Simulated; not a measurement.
# Al2Cu6Cl: the cost of one run

Computed with an electronic-structure code (DFT PBE+D3(BJ), scalar-relativistic, plane waves, PAW, unless a step's input says otherwise).

2 further runs of the same task are left out: 2 set aside as unsound or not needed. Runs told in other sessions of the task aren't counted.

### 1 The structure to begin with

The structure is cubic, space group Pm-3m (No. 221). The conventional cell has a = 3.637 Å, b = 3.637 Å, c = 3.637 Å, α = 90.00°, β = 90.00°, γ = 90.00°. Around Al (site symmetry m-3m) lie 12 Cu at 2.57 Å. Cu (site symmetry 4/mmm) has 4 Al at 2.57 Å and 8 Cu at 2.57 Å in its first shell of neighbours.

Coordinates:

```cif
data_structure
_symmetry_space_group_name_H-M 'P 1'
_symmetry_Int_Tables_number 1
_cell_length_a 3.6374
_cell_length_b 3.6374
_cell_length_c 3.6374
_cell_angle_alpha 90.000
_cell_angle_beta 90.000
_cell_angle_gamma 90.000
_cell_volume 48.12
loop_
_atom_site_label
_atom_site_type_symbol
_atom_site_fract_x
_atom_site_fract_y
_atom_site_fract_z
_atom_site_occupancy
Al1 Al 0.00000 0.00000 0.00000 1
Cu1 Cu 0.50000 0.50000 0.00000 1
Cu2 Cu 0.50000 0.00000 0.50000 1
Cu3 Cu 0.00000 0.50000 0.50000 1
```

Source of the structure: the Materials Project (structure only).

### 6 The grid

Atoms count from 1 in the order of the input.

Cl is moved over the surface cell at a fixed height above a rigid substrate; the origin of the map has the adsorbate above Al7; the height is held at 2.50 Å.

The axes are (1) position of Cl9 along the first surface vector, from above Al7: 8 values from 0.000 to 0.875, periodic; (2) position of Cl9 along the second surface vector, from above Al7: 8 values from 0.000 to 0.875, periodic.

Nothing else is relaxed. Points are written as (first, second).

The two vectors of the plane (Å): (3.624, 0.000, 0.000); (0.000, 3.624, 0.000).

(The set-up runs are not shown.)

### 7 Point (2/8, 2/8) of the map's two axes

File input.yaml:

```yaml
crystal:
  lattice:
    - [3.6239330639, 0.0, 0.0]
    - [0.0, 3.6239330639, 0.0]
    - [0.0, 0.0, 22.7658970309]
  atoms:
    - { symbol: Cu, position: [0.5, 0.0, 0.1757014009] }
    - { symbol: Cu, position: [0.0, 0.5, 0.1757014009] }
    - { symbol: Al, position: [0.0, 0.0, 0.2552926653] }
    - { symbol: Cu, position: [0.5, 0.5, 0.2552926653] }
    - { symbol: Cu, position: [0.5, 0.0, 0.3346731099] }
    - { symbol: Cu, position: [0.0, 0.5, 0.3346731099] }
    - { symbol: Al, position: [0.0, 0.0, 0.4157928422] }
    - { symbol: Cu, position: [0.5, 0.5, 0.4129184381] }
    - { symbol: Cl, position: [0.25, 0.25, 0.5256062177] }
basis:
  ecutwfc: 420
kpoints:
  mp_grid: { grid: [7, 7, 1] }
hamiltonian:
  xc: pbe
  pseudopotentials: { kind: paw, paw: { folder: soft_1 } }
  dispersion: d3bj
scf:
  occupations: { method: gaussian, width: 0.1 }
output:
  forces: true
  eigenvalues: true
efield:
  axis: 3
  dipole_correction: true
  ramp_width: 0.04
```

Launch:

```sh
> dft run input.yaml --threads 1 --pin off --max-ram 3072MiB --backend cpu --events-out ev --progress --plain --runs-dir out
```

What time and memory should one allow on 1 thread of Intel Xeon 6975P-C (Granite Rapids), shared host?

About 26 s, with a peak of 0.66 GiB.
